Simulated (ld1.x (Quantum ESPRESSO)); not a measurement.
# A PAW potential for oxygen, from input to tests

Do these settings give a usable potential? It is generated, then checked for transferability, scattering, ghosts and hardness.

Program: ld1.x (Quantum ESPRESSO) 7.5. Reference atom: LDA (PW92), scalar-relativistic, spherical and spin-unpolarised. All values are calculated.

### 1 Settings

Typed settings, in words:

| Quantity | Value |
| --- | --- |
| element | oxygen (O, Z = 8) |
| type | PAW |
| frozen core | [He] |
| valence charge | 6 |
| reference configuration | 2s2 2p3 (charge +1) |
| partial waves | 2s (bound): rcut 0.95, rcutus 1.05 bohr; 2s channel at -2.25 Ry: rcut 0.95, rcutus 1.05 bohr; 2p (bound): rcut 1.40, rcutus 1.75 bohr; 2p channel at 0.5 Ry: rcut 1.40, rcutus 1.75 bohr; 3d channel at 0.45 Ry: rcut 1.70, rcutus 1.90 bohr; 3d channel at 3.1 Ry: rcut 1.70, rcutus 1.90 bohr |
| local potential | all-electron potential smoothed inside 0.90 bohr (lloc = -1) |
| core correction | Bessel-smoothed model core, default radius (core density twice the valence density) |
| augmentation charge | PSQ, inside the norm-conserving radii |

### 2 The generation run

The input, O.in:

```
 &input
   title='O', zed=8., rel=1, dft='PW', iswitch=3,
   config='[He] 2s2 2p3 3d-2',
   nld=3, rlderiv=2.05, eminld=-5.0, emaxld=5.0, deld=0.02
 /
 &inputp
   pseudotype=3, lpaw=.true., tm=.true., lloc=-1, rcloc=0.90,
   nlcc=.true., new_core_ps=.true.,
   which_augfun='PSQ', rmatch_augfun_nc=.true.,
   file_pseudopw='O.UPF', file_wfcaegen='ae.wfc', file_wfcncgen='nc.wfc', file_beta='beta', file_chi='chi', file_wfcusgen='us.wfc'
 /
6
2S  1  0   2.00   0.00  0.95  1.05  0.0
2S  1  0   0.00  -2.25  0.95  1.05  0.0
2P  2  1   3.00   0.00  1.40  1.75  0.0
2P  2  1   0.00   0.50  1.40  1.75  0.0
3D  3  2  -2.00   0.45  1.70  1.90  0.0
3D  3  2  -2.00   3.10  1.70  1.90  0.0
 &test
   configts(1)='2s2 2p3'
 /
```

Launch:

```
$ ld1.x < O.in > O.out
```

The output, O.out (without the banner and most projector matrices):

```text
     Program LD1 v.7.5
     --------------------------- All-electron run ----------------------------

     O
     scalar relativistic calculation

     atomic number is  8.00
     dft =PW   lsd =0 sic =0 latt =0  beta=0.20 tr2=1.0E-14
     Exchange-correlation= PW
                           (   1   4   0   0   0   0   0)
     mesh =1095 r(mesh) =  99.04343 a.u. xmin = -7.00 dx = 0.01250
     1 Ry =  13.60569312 eV, c = 137.03599908

     n l     nl                  e(Ry)          e(Ha)          e(eV)
     1 0     1S 1( 2.00)       -38.9336       -19.4668      -529.7184
     2 0     2S 1( 2.00)        -2.8959        -1.4479       -39.4001
     2 1     2P 1( 3.00)        -1.8073        -0.9037       -24.5901

     final scf error:  1.8E-15 reached in  17 iterations

     Etot =    -147.833561 Ry,     -73.916780 Ha,   -2011.378058 eV

     Ekin =     147.391973 Ry,      73.695986 Ha,    2005.369953 eV
     Encl =    -343.996626 Ry,    -171.998313 Ha,   -4680.312535 eV
     Eh   =      63.419483 Ry,      31.709742 Ha,     862.866026 eV
     Exc  =     -14.648390 Ry,      -7.324195 Ha,    -199.301502 eV

     normalization and overlap integrals

     s(1S/1S) =  1.000000  <r> =   0.2006  <r2> =    0.0544  r(max) =   0.1298
     s(2S/2S) =  1.000000  <r> =   1.0907  <r2> =    1.4301  r(max) =   0.8569
     s(2P/2P) =  1.000000  <r> =   1.1085  <r2> =    1.5701  r(max) =   0.7753

     ------------------------ End of All-electron run ------------------------

     --------------------- Generating PAW atomic setup --------------------

      Generating local potential from pseudized AE potential:
      Matching radius rcloc =   0.9000

      Local pseudo, rcloc= 0.901 Estimated cut-off energy=    29.03 Ry

      Computing core charge for nlcc:

       r > 0.34 : true rho core
      Core charge pseudized with two Bessel functions
      Integrated core pseudo-charge :   1.35
      Wfc-us  2S rcutus= 1.047  Estimated cut-off energy=    42.42 Ry
      Wfc-us  2S rcutus= 1.047  Estimated cut-off energy=    43.93 Ry
      Wfc-us  2P rcutus= 1.769  Estimated cut-off energy=    25.95 Ry
      Wfc-us  2P rcutus= 1.769  Estimated cut-off energy=    51.11 Ry
      Wfc-us  3D rcutus= 1.907  Estimated cut-off energy=    29.22 Ry
      Wfc-us  3D rcutus= 1.907  Estimated cut-off energy=    34.98 Ry

     Required augmentation: PSQ   radius:    1.900000

     Q pseudized with Bessel functions
     Expected ecutrho=     276.1320 due to l1=  0   l2=  2

     Estimated PAW energy =  -38.947990 Ryd

     The PAW screened D coefficients
     2.94916     2.08324     0.00000     0.00000     0.00000     0.00000
     2.08324     1.47195     0.00000     0.00000     0.00000     0.00000
     0.00000     0.00000    -1.14584    -0.03904     0.00000     0.00000
     0.00000     0.00000    -0.03904    -1.29487     0.00000     0.00000
     0.00000     0.00000     0.00000     0.00000    -0.00464    -0.00237
     0.00000     0.00000     0.00000     0.00000    -0.00237     0.03813

     The PAW descreened D coefficients (US)
     1.07274     0.74401     0.00000     0.00000     0.00000     0.00000
     0.74401     0.51625     0.00000     0.00000     0.00000     0.00000
     0.00000     0.00000     2.59855     0.77909     0.00000     0.00000
     0.00000     0.00000     0.77909    -7.69719     0.00000     0.00000
     0.00000     0.00000     0.00000     0.00000     0.08146     0.11901
     0.00000     0.00000     0.00000     0.00000     0.11901     0.24681

     ------------------- End of pseudopotential generation -------------------

     [... the all-electron block is printed once more ...]


     Computing logarithmic derivative in   2.04281
     Computing logarithmic derivative in   2.04281
     Computing the partial wave expansion
     R is outside the sphere for l=    0 j= 0.00
     R is outside the sphere for l=    0 j= 0.00
     R is outside the sphere for l=    1 j= 0.00
     R is outside the sphere for l=    1 j= 0.00
     R is outside the sphere for l=    2 j= 0.00
     R is outside the sphere for l=    2 j= 0.00

     ---------------------- Testing the pseudopotential ----------------------

     O
     scalar relativistic calculation

     atomic number is  8.00   valence charge is  6.00
     dft = SLA  PW   NOGX NOGC   lsd =0 sic =0 latt =0  beta=0.20 tr2=1.0E-14
     mesh =1095 r(mesh) =  99.04343 xmin = -7.00 dx = 0.01250

     n l     nl             e AE (Ry)        e PS (Ry)    De AE-PS (Ry)
     1 0     2S   1( 2.00)       -2.89585       -2.89587        0.00002
     2 1     2P   1( 3.00)       -1.80734       -1.80734        0.00000

     eps = 3.5E-19  iter =  4

     Etot =    -147.833561 Ry,     -73.916780 Ha,   -2011.378058 eV
     Etotps =   -38.948028 Ry,     -19.474014 Ha,    -529.914922 eV

     Ekin =      32.062776 Ry,      16.031388 Ha,     436.236289 eV
     Encl =     -77.164852 Ry,     -38.582426 Ha,   -1049.881294 eV
     Ehrt =      20.802434 Ry,      10.401217 Ha,     283.031528 eV
     Ecxc =     -14.648386 Ry,      -7.324193 Ha,    -199.301445 eV
     (Ecc =      -4.029534 Ry,      -2.014767 Ha,     -54.824602 eV)

     ---------------------- End of pseudopotential test ----------------------
```

Wall time 1.9 s (1 thread of Neoverse-N1, shared host). This counts the later configuration tests of the new file too.

All-electron and pseudo partial waves u(r) = r·R(r), from the program's wave files:

```csv
r (bohr),2p AE,2p PS
0.095,0.1051,0.0145
0.190,0.3003,0.0568
0.285,0.4938,0.1232
0.380,0.6530,0.2081
0.475,0.7701,0.3045
0.570,0.8471,0.4047
0.665,0.8897,0.5008
0.760,0.9049,0.5861
0.855,0.8989,0.6551
0.950,0.8775,0.7041
1.045,0.8452,0.7317
1.140,0.8055,0.7383
1.235,0.7613,0.7264
1.330,0.7146,0.6995
1.425,0.6670,0.6622
1.520,0.6196,0.6188
1.615,0.5732,0.5733
1.710,0.5285,0.5285
1.805,0.4857,0.4857
1.900,0.4452,0.4452
1.995,0.4071,0.4071
2.090,0.3714,0.3714
2.185,0.3382,0.3382
2.280,0.3075,0.3075
2.375,0.2791,0.2791
2.470,0.2529,0.2529
```

(Continued in part 2 of 2.)
